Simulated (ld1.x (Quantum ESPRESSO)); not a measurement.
**Er: generating and testing a PAW potential**

Task: generate the file, and judge it by its errors in other configurations, its logarithmic derivatives, its ghosts and its cutoff.

Program: ld1.x (Quantum ESPRESSO) 7.5. Reference atom: LDA (PW92), scalar-relativistic, spherical and spin-unpolarised. All values are calculated.

### Step 1. Starting point

The settings as typed:

| Quantity | Value |
| --- | --- |
| element | erbium (Er, Z = 68) |
| type | PAW |
| frozen core | [Kr] 4d10 |
| valence charge | 22 |
| reference configuration | 4f12 5s2 5p6 5d0 6s2 6p0 |
| partial waves | 5s (bound): rcut 1.70, rcutus 2.15 bohr; 6s (bound): rcut 1.70, rcutus 2.15 bohr; 5p (bound): rcut 2.30, rcutus 2.95 bohr; 6p (bound, empty): rcut 2.30, rcutus 2.95 bohr; 5d (bound, empty): rcut 1.80, rcutus 2.25 bohr; 5d channel at 4.4 Ry: rcut 1.80, rcutus 2.25 bohr; 4f (bound): rcut 1.15, rcutus 1.30 bohr; 4f channel at 3.95 Ry: rcut 1.15, rcutus 1.30 bohr |
| local potential | all-electron potential smoothed inside 1.85 bohr (lloc = -1) |
| core correction | not asked for |
| augmentation charge | PSQ, inside the norm-conserving radii |

An earlier all-electron run gives the scale for the radii.

All-electron outer shells of the reference configuration (LDA (PW92), scalar-relativistic, ld1.x):

```json
{"shell": "4p", "level (eV)": "-313.93", "outermost node (bohr)": "0.27", "outermost maximum (bohr)": "0.49"}
{"shell": "4d", "level (eV)": "-165.20", "outermost node (bohr)": "0.25", "outermost maximum (bohr)": "0.51"}
{"shell": "5s", "level (eV)": "-52.02", "outermost node (bohr)": "0.60", "outermost maximum (bohr)": "1.11"}
{"shell": "5p", "level (eV)": "-26.53", "outermost node (bohr)": "0.65", "outermost maximum (bohr)": "1.28"}
{"shell": "6s", "level (eV)": "-3.99", "outermost node (bohr)": "1.52", "outermost maximum (bohr)": "3.30"}
{"shell": "4f", "level (eV)": "-3.36", "outermost node (bohr)": "–", "outermost maximum (bohr)": "0.51"}
{"shell": "6p", "level (eV)": "-1.18", "outermost node (bohr)": "1.87", "outermost maximum (bohr)": "4.74"}
{"shell": "5d", "level (eV)": "-1.08", "outermost node (bohr)": "0.73", "outermost maximum (bohr)": "2.13"}
```

### Step 2. Generation

The input, Er.in:

```
 &input
   title='Er', zed=68., rel=1, dft='PW', iswitch=3,
   config='[Xe] 4f12 5d0 6s2 6p0',
   nld=4, rlderiv=3.20, eminld=-6.0, emaxld=5.0, deld=0.02
 /
 &inputp
   pseudotype=3, lpaw=.true., tm=.true., lloc=-1, rcloc=1.85,
   nlcc=.false.,
   which_augfun='PSQ', rmatch_augfun_nc=.true.,
   file_pseudopw='Er.UPF', file_wfcaegen='ae.wfc', file_wfcncgen='nc.wfc', file_beta='beta', file_chi='chi', file_wfcusgen='us.wfc'
 /
8
5S  1  0   2.00   0.00  1.70  2.15  0.0
6S  2  0   2.00   0.00  1.70  2.15  0.0
5P  2  1   6.00   0.00  2.30  2.95  0.0
6P  3  1   0.00   0.00  2.30  2.95  0.0
5D  3  2   0.00   0.00  1.80  2.25  0.0
5D  3  2   0.00   4.40  1.80  2.25  0.0
4F  4  3  12.00   0.00  1.15  1.30  0.0
4F  4  3   0.00   3.95  1.15  1.30  0.0
 &test
   configts(1)='4f12 5s2 5p6 5d0 6s2 6p0'
 /
```

The run is started by

```
$ ld1.x < Er.in > Er.out
```

What the program wrote to Er.out (without the banner and most projector matrices):

```text
     Program LD1 v.7.5
     --------------------------- All-electron run ----------------------------

     Er
     scalar relativistic calculation

     atomic number is 68.00
     dft =PW   lsd =0 sic =0 latt =0  beta=0.20 tr2=1.0E-14
     Exchange-correlation= PW
                           (   1   4   0   0   0   0   0)
     mesh =1267 r(mesh) = 100.03222 a.u. xmin = -7.00 dx = 0.01250
     1 Ry =  13.60569312 eV, c = 137.03599908

     n l     nl                  e(Ry)          e(Ha)          e(eV)
     1 0     1S 1( 2.00)     -4213.3430     -2106.6715    -57325.4523
     2 0     2S 1( 2.00)      -707.9059      -353.9529     -9631.5498
     2 1     2P 1( 6.00)      -626.3537      -313.1768     -8521.9759
     3 0     3S 1( 2.00)      -158.5735       -79.2868     -2157.5024
     3 1     3P 1( 6.00)      -133.7693       -66.8847     -1820.0246
     4 0     4S 1( 2.00)       -31.2352       -15.6176      -424.9764
     4 1     4P 1( 6.00)       -23.0735       -11.5367      -313.9309
     3 2     3D 1(10.00)      -102.6669       -51.3335     -1396.8545
     5 0     5S 1( 2.00)        -3.8237        -1.9118       -52.0237
     5 1     5P 1( 6.00)        -1.9498        -0.9749       -26.5290
     4 2     4D 1(10.00)       -12.1420        -6.0710      -165.2007
     4 3     4F 1(12.00)        -0.2467        -0.1234        -3.3571
     5 2     5D 1( 0.00)        -0.0793        -0.0396        -1.0783
     6 0     6S 1( 2.00)        -0.2929        -0.1465        -3.9857
     6 1     6P 1( 0.00)        -0.0869        -0.0434        -1.1821

     final scf error:  4.7E-16 reached in  33 iterations

     Etot =  -26156.218164 Ry,  -13078.109082 Ha, -355873.477591 eV

     Ekin =   28354.541356 Ry,   14177.270678 Ha,  385783.188329 eV
     Encl =  -64212.190631 Ry,  -32106.095316 Ha, -873651.360484 eV
     Eh   =   10240.155640 Ry,    5120.077820 Ha,  139324.415163 eV
     Exc  =    -538.724528 Ry,    -269.362264 Ha,   -7329.720600 eV

     normalization and overlap integrals

     s(1S/1S) =  1.000000  <r> =   0.0204  <r2> =    0.0006  r(max) =   0.0128
     s(2S/2S) =  1.000000  <r> =   0.0865  <r2> =    0.0088  r(max) =   0.0728
     s(2P/2P) =  1.000000  <r> =   0.0767  <r2> =    0.0072  r(max) =   0.0596
     s(3S/3S) =  1.000000  <r> =   0.2256  <r2> =    0.0581  r(max) =   0.2081
     s(3P/3P) =  1.000000  <r> =   0.2247  <r2> =    0.0585  r(max) =   0.2030
     s(4S/4S) =  1.000000  <r> =   0.5084  <r2> =    0.2919  r(max) =   0.4750
     s(4P/4P) =  1.000000  <r> =   0.5394  <r2> =    0.3312  r(max) =   0.4931
     s(3D/3D) =  1.000000  <r> =   0.2039  <r2> =    0.0488  r(max) =   0.1662
     s(5S/5S) =  1.000000  <r> =   1.2525  <r2> =    1.7697  r(max) =   1.1113
     s(5P/5P) =  1.000000  <r> =   1.4986  <r2> =    2.5675  r(max) =   1.2751
     s(4D/4D) =  1.000000  <r> =   0.5840  <r2> =    0.3963  r(max) =   0.5120
     s(4F/4F) =  1.000001  <r> =   0.8323  <r2> =    0.9759  r(max) =   0.5056
     s(5D/5D) =  1.000000  <r> =   3.5344  <r2> =   16.2915  r(max) =   2.1287
     s(6S/6S) =  1.000000  <r> =   3.9623  <r2> =   17.9335  r(max) =   3.2969
     s(6P/6P) =  1.000000  <r> =   5.7727  <r2> =   38.5593  r(max) =   4.7374

     ------------------------ End of All-electron run ------------------------

     --------------------- Generating PAW atomic setup --------------------

      Generating local potential from pseudized AE potential:
      Matching radius rcloc =   1.8500

      Local pseudo, rcloc= 1.832 Estimated cut-off energy=     7.44 Ry

      Computing core charge for PAW:

       r > 0.67 : true rho core
       r < 0.67 : rho core = a sin(br)/r    a=  70.98  b=   3.80

      Integrated core pseudo-charge :  17.91
      Wfc-us  5S rcutus= 2.129  Estimated cut-off energy=    12.29 Ry
      Wfc-us  6S rcutus= 2.129  Estimated cut-off energy=    24.95 Ry
      Wfc-us  5P rcutus= 2.946  Estimated cut-off energy=    10.14 Ry
      Wfc-us  6P rcutus= 2.946  Estimated cut-off energy=    19.09 Ry
      Wfc-us  5D rcutus= 2.238  Estimated cut-off energy=    22.20 Ry
      Wfc-us  5D rcutus= 2.238  Estimated cut-off energy=    42.79 Ry
      Wfc-us  4F rcutus= 1.291  Estimated cut-off energy=    95.33 Ry
      Wfc-us  4F rcutus= 1.291  Estimated cut-off energy=    82.11 Ry

     Required augmentation: PSQ   radius:    2.950000
      Problem with multipole  6  2:  6  2 l3=  4     -0.0000118

     Q pseudized with Bessel functions
     Expected ecutrho=     453.6004 due to l1=  3   l2=  3

     Estimated PAW energy = -869.618998 Ryd

     The PAW screened D coefficients
     4.89356     3.14066     0.00000     0.00000     0.00000     0.00000
     0.00000     0.00000
     3.14066     1.54117     0.00000     0.00000     0.00000     0.00000
     0.00000     0.00000
     0.00000     0.00000    -1.01703     0.77358     0.00000     0.00000
     0.00000     0.00000
     0.00000     0.00000     0.77358     0.69770     0.00000     0.00000
     0.00000     0.00000
     0.00000     0.00000     0.00000     0.00000     0.06050     0.21654
     0.00000     0.00000
     0.00000     0.00000     0.00000     0.00000     0.21654    -0.53912
     0.00000     0.00000
     0.00000     0.00000     0.00000     0.00000     0.00000     0.00000
    -3.61411     0.06059
     0.00000     0.00000     0.00000     0.00000     0.00000     0.00000
     0.06059     0.84456

     The PAW descreened D coefficients (US)
    -4.12446     0.03483     0.00000     0.00000     0.00000     0.00000
     0.00000     0.00000
     0.03483    -0.67156     0.00000     0.00000     0.00000     0.00000
     0.00000     0.00000
     0.00000     0.00000     3.81463     0.38459     0.00000     0.00000
     0.00000     0.00000
     0.00000     0.00000     0.38459    -3.05745     0.00000     0.00000
     0.00000     0.00000
     0.00000     0.00000     0.00000     0.00000     0.04794     0.14694
     0.00000     0.00000
     0.00000     0.00000     0.00000     0.00000     0.14694     4.87601
     0.00000     0.00000
     0.00000     0.00000     0.00000     0.00000     0.00000     0.00000
     4.44626     5.18998
     0.00000     0.00000     0.00000     0.00000     0.00000     0.00000
     5.18998     4.07276

     ------------------- End of pseudopotential generation -------------------

     [... the all-electron block is printed once more ...]


     Computing logarithmic derivative in   3.19556
     Computing logarithmic derivative in   3.19556
     Computing the partial wave expansion
     R is outside the sphere for l=    0 j= 0.00
     R is outside the sphere for l=    0 j= 0.00
     R is outside the sphere for l=    1 j= 0.00
     R is outside the sphere for l=    1 j= 0.00
     R is outside the sphere for l=    2 j= 0.00
     R is outside the sphere for l=    2 j= 0.00
     R is outside the sphere for l=    3 j= 0.00
     R is outside the sphere for l=    3 j= 0.00

     ---------------------- Testing the pseudopotential ----------------------

     Er
     scalar relativistic calculation

     atomic number is 68.00   valence charge is 22.00
     dft = SLA  PW   NOGX NOGC   lsd =0 sic =0 latt =0  beta=0.20 tr2=1.0E-14
     mesh =1267 r(mesh) = 100.03222 xmin = -7.00 dx = 0.01250

     n l     nl             e AE (Ry)        e PS (Ry)    De AE-PS (Ry)
     4 3     4F   1(12.00)       -0.24675       -0.24696        0.00022
     1 0     5S   1( 2.00)       -3.82367       -3.82385        0.00018
     2 1     5P   1( 6.00)       -1.94984       -1.94999        0.00015
     3 2     5D   1( 0.00)       -0.07925       -0.07933        0.00007
     2 0     6S   1( 2.00)       -0.29294       -0.29299        0.00005
     3 1     6P   1( 0.00)       -0.08688       -0.08692        0.00004

     eps = 4.7E-15  iter = 10

     Etot =  -26156.218164 Ry,  -13078.109082 Ha, -355873.477591 eV
     Etotps =  -869.619006 Ry,    -434.809503 Ha,  -11831.769330 eV

     Ekin =     718.363608 Ry,     359.181804 Ha,    9773.834802 eV
     Encl =   -1422.876927 Ry,    -711.438464 Ha,  -19359.226822 eV
     Ehrt =     373.618454 Ry,     186.809227 Ha,    5083.338030 eV
     Ecxc =    -538.724141 Ry,    -269.362071 Ha,   -7329.715340 eV

     ---------------------- End of pseudopotential test ----------------------
```

Run time: 2.4 s. Hardware: 1 thread of AMD EPYC 9R45, shared host. (Generation and the later configuration tests together.)

Partial waves on a coarse radial grid (AE all-electron, PS pseudo):

```csv
r (bohr),4f AE,4f PS,5d AE,5d PS
0.148,0.2659,0.0030,0.1233,0.0014
0.295,0.8336,0.0416,-0.0934,0.0109
0.443,1.0962,0.1669,-0.1993,0.0349
0.590,1.0935,0.3754,-0.1300,0.0760
0.738,0.9838,0.5907,0.0061,0.1341
0.885,0.8502,0.7102,0.1432,0.2037
1.033,0.7221,0.6996,0.2595,0.2790
1.180,0.6109,0.6108,0.3489,0.3512
1.328,0.5164,0.5164,0.4151,0.4144
1.475,0.4384,0.4384,0.4613,0.4632
1.623,0.3733,0.3733,0.4927,0.4967
1.770,0.3198,0.3198,0.5122,0.5162
1.918,0.2750,0.2750,0.5231,0.5253
2.065,0.2379,0.2379,0.5274,0.5279
2.213,0.2066,0.2066,0.5269,0.5269
2.360,0.1804,0.1804,0.5229,0.5229
2.508,0.1581,0.1581,0.5164,0.5164
2.655,0.1392,0.1392,0.5081,0.5081
2.802,0.1230,0.1230,0.4986,0.4986
2.950,0.1091,0.1091,0.4881,0.4881
3.098,0.0970,0.0970,0.4769,0.4769
3.245,0.0866,0.0866,0.4653,0.4653
3.393,0.0775,0.0775,0.4534,0.4534
3.540,0.0695,0.0695,0.4414,0.4414
3.688,0.0625,0.0625,0.4291,0.4291
3.835,0.0564,0.0564,0.4169,0.4169
```

### Step 3. Transferability test

The input, Er.test.in:

```
 &input
   title='Er', zed=68., rel=1, dft='PW', iswitch=2,
   config='[Xe] 4f12 5d0 6s2 6p0'
 /
 &test
   file_pseudo='Er.UPF', nconf=10,
   configts(1)='4f12 5s2 5p6 5d0 6s2 6p0',
   configts(2)='4f12 5s2 5p6 5d0 6s1 6p0',
   configts(3)='4f12 5s2 5p6 5d0 6s0 6p0',
   configts(4)='4f11 5s2 5p6 5d0 6s0 6p0',
   configts(5)='4f12 5s2 5p6 5d0 6s1.5 6p0',
   configts(6)='4f12 5s2 5p6 5d0 6s0 6p1',
   configts(7)='4f11 5s2 5p6 5d0 6s2 6p0',
   configts(8)='4f11 5s2 5p6 5d1 6s1 6p0',
   configts(9)='4f12 5s2 5p6 5d0 6s2 6p0', lsdts(9)=1,
   configts(10)='4f12 5s2 5p6 5d0 6s1 6p0', lsdts(10)=1
 /
```

The run is started by

```
$ ld1.x < Er.test.in > Er.test.out
```

Er.test.out, the pseudopotential blocks:

```text
     ---------------------- Testing the pseudopotential ----------------------

     Er
     scalar relativistic calculation

     atomic number is 68.00   valence charge is 22.00
     dft =SLA  PW   NOGX NOGC   lsd =0 sic =0 latt =0  beta=0.20 tr2=1.0E-14
     mesh =1267 r(mesh) = 100.03222 xmin = -7.00 dx = 0.01250

     n l     nl             e AE (Ry)        e PS (Ry)    De AE-PS (Ry)
     4 3     4F   1(12.00)       -0.24675       -0.24696        0.00022
     1 0     5S   1( 2.00)       -3.82367       -3.82385        0.00018
     2 1     5P   1( 6.00)       -1.94984       -1.94999        0.00015
     3 2     5D   1( 0.00)       -0.07925       -0.07933        0.00007
     2 0     6S   1( 2.00)       -0.29294       -0.29299        0.00005
     3 1     6P   1( 0.00)       -0.08688       -0.08692        0.00004

     eps = 4.7E-15  iter = 10

     Etot =  -26156.218164 Ry,  -13078.109082 Ha, -355873.477593 eV
     Etotps =  -869.619006 Ry,    -434.809503 Ha,  -11831.769331 eV

     Ekin =     718.363608 Ry,     359.181804 Ha,    9773.834801 eV
     Encl =   -1422.876927 Ry,    -711.438464 Ha,  -19359.226822 eV
     Ehrt =     373.618454 Ry,     186.809227 Ha,    5083.338030 eV
     Ecxc =    -538.724141 Ry,    -269.362071 Ha,   -7329.715340 eV

     ---------------------- End of pseudopotential test ----------------------

     ---------------------- Testing the pseudopotential ----------------------

     Er
     [...]
     n l     nl             e AE (Ry)        e PS (Ry)    De AE-PS (Ry)
     4 3     4F   1(12.00)       -0.73681       -0.74139        0.00458
     1 0     5S   1( 2.00)       -4.31912       -4.32298        0.00386
     2 1     5P   1( 6.00)       -2.44368       -2.44673        0.00305
     3 2     5D   1( 0.00)       -0.51023       -0.51118        0.00095
     2 0     6S   1( 1.00)       -0.68584       -0.68610        0.00026
     3 1     6P   1( 0.00)       -0.41302       -0.41420        0.00118

     eps = 3.8E-15  iter = 17

     Etot =  -26155.733148 Ry,  -13077.866574 Ha, -355866.878623 eV
     Etotps =  -869.133710 Ry,    -434.566855 Ha,  -11825.166538 eV
     dEtot_ae =       0.485015 Ry
     dEtot_ps =       0.485296 Ry,   Delta E=      -0.000281 Ry

     [...]
     ---------------------- End of pseudopotential test ----------------------

     ---------------------- Testing the pseudopotential ----------------------

     Er
     [...]
     n l     nl             e AE (Ry)        e PS (Ry)    De AE-PS (Ry)
     4 3     4F   1(12.00)       -1.30493       -1.32609        0.02115  !
     1 0     5S   1( 2.00)       -4.89487       -4.91229        0.01742  !
     2 1     5P   1( 6.00)       -3.01511       -3.02880        0.01369  !
     3 2     5D   1( 0.00)       -1.00410       -1.01003        0.00593  !
     2 0     6S   1( 0.00)       -1.09403       -1.09607        0.00204
     3 1     6P   1( 0.00)       -0.74535       -0.75647        0.01112  !

     eps = 1.9E-15  iter = 18

     Etot =  -26154.839323 Ry,  -13077.419661 Ha, -355854.717507 eV
     Etotps =  -868.238604 Ry,    -434.119302 Ha,  -11812.987997 eV
     dEtot_ae =       1.378841 Ry
     dEtot_ps =       1.380403 Ry,   Delta E=      -0.001562 Ry

     [...]
     ---------------------- End of pseudopotential test ----------------------
```

7 tests gave no usable energy difference (4f11 5s2 5p6 5d0 6s0 6p0; 4f12 5s2 5p6 5d0 6s1.5 6p0; 4f12 5s2 5p6 5d0 6s0 6p1; 4f11 5s2 5p6 5d0 6s2 6p0; others); the test run stopped with "negative rho".

Excitation and ionisation energies from 4f12 5s2 5p6 5d0 6s2 6p0, with the error of the potential.

```csv
valence configuration,charge,ΔE all-electron (eV),error AE − PS (meV)
4f12 5s2 5p6 5d0 6s1 6p0,+1,6.599,-3.8
4f12 5s2 5p6 5d0 6s0 6p0,+2,18.760,-21
```

### Step 4. Scattering by logarithmic derivatives

Taken from the files of the generation run. The phase is arctan(r·u′/u) with u = r·R, unwrapped, with energies in Ry. A pole is an energy at which the radial function vanishes at the test radius. The pseudo phase is shifted by a multiple of π to meet the all-electron one at the reference energy. Levels narrower than the energy grid can be missing from the poles. Left out: p, d, where the overlap operator is not positive , so their phases aren't trusted. The last column is the largest difference on the grid between −1 and +1 Ry.

| channel | radius (bohr) | reference (Ry) | poles AE | poles PS | window around the reference with phases within 0.05 rad (Ry) | largest difference near zero (rad) |
| --- | --- | --- | --- | --- | --- | --- |
| s | 3.20 | -0.29 | -3.81, 1.49 | -3.81, 1.49 | below 4.0 | 0.000 |
| f | 3.20 | -0.25 | -0.23, 3.00 | -0.23, 3.00 | the whole range | 0.003 |

Phases (rad) along the scan:

```csv
E (Ry),f AE,f PS,s AE,s PS
-6.00,1.449,1.449,1.433,1.433
-5.48,1.444,1.444,1.426,1.426
-4.96,1.438,1.438,1.416,1.416
-4.44,1.432,1.432,1.403,1.403
-3.92,1.424,1.424,1.348,1.348
-3.40,1.415,1.415,-1.751,-1.751
-2.88,1.404,1.404,-1.777,-1.777
-2.36,1.390,1.390,-1.809,-1.809
-1.84,1.372,1.372,-1.857,-1.857
-1.32,1.348,1.348,-1.942,-1.942
-0.80,1.310,1.310,-2.149,-2.149
-0.28,0.977,0.974,-3.018,-3.018
0.24,-1.939,-1.938,-4.266,-4.267
0.76,-2.156,-2.155,-4.566,-4.566
1.28,-2.998,-2.995,-4.682,-4.681
1.80,-4.242,-4.240,-4.752,-4.751
2.32,-4.559,-4.559,-4.812,-4.811
2.84,-4.685,-4.685,-4.881,-4.878
3.36,-4.769,-4.769,-4.991,-4.984
3.88,-4.854,-4.854,-5.269,-5.239
4.40,-4.998,-4.998,-6.474,-6.324
4.92,-5.523,-5.519,-7.418,-7.375
```

### Step 5. Plane-wave convergence, by spherical Bessel functions

A separate test, outside the generator: the pseudo-atom's Hamiltonian at the reference potential is diagonalised in spherical Bessel functions j_l(qr) that vanish at 20 bohr, with q² up to the cutoff.

No cutoffs are read. The overlap operator is not positive in p, d (lowest eigenvalue -0.771), so the test is not defined there. The ghost test is not conclusive.

### Step 6. What came out

| quantity | value |
| --- | --- |
| cutoffs | not determined |
| bound ghosts | not determined |
| largest test error (AE − PS) | -21 meV, for 4f12 5s2 5p6 5d0 6s0 6p0 (7 tests unsolved) |
| largest phase difference near zero energy, channels read | 0.003 rad |
| lowest eigenvalue of the overlap (Bessel basis) | -0.771 (p) |
| density cutoff estimated by the generator | 454 Ry |

In words: The overlap operator is not positive definite in p, d, so a plane-wave run would break down once the basis is large enough. The worst unpolarised test, 4f12 5s2 5p6 5d0 6s0 6p0, is off by 21 meV on 18.8 eV; by total energies transferability rates as good where solved. The test run broke off, so later configurations gave nothing; the verdict rests on few tests. No cutoffs are read. Ghosts could not be judged. Near zero energy the phases of the channels with partial waves that could be evaluated agree within 0.003 rad. All of this concerns the isolated atom, not yet a solid.
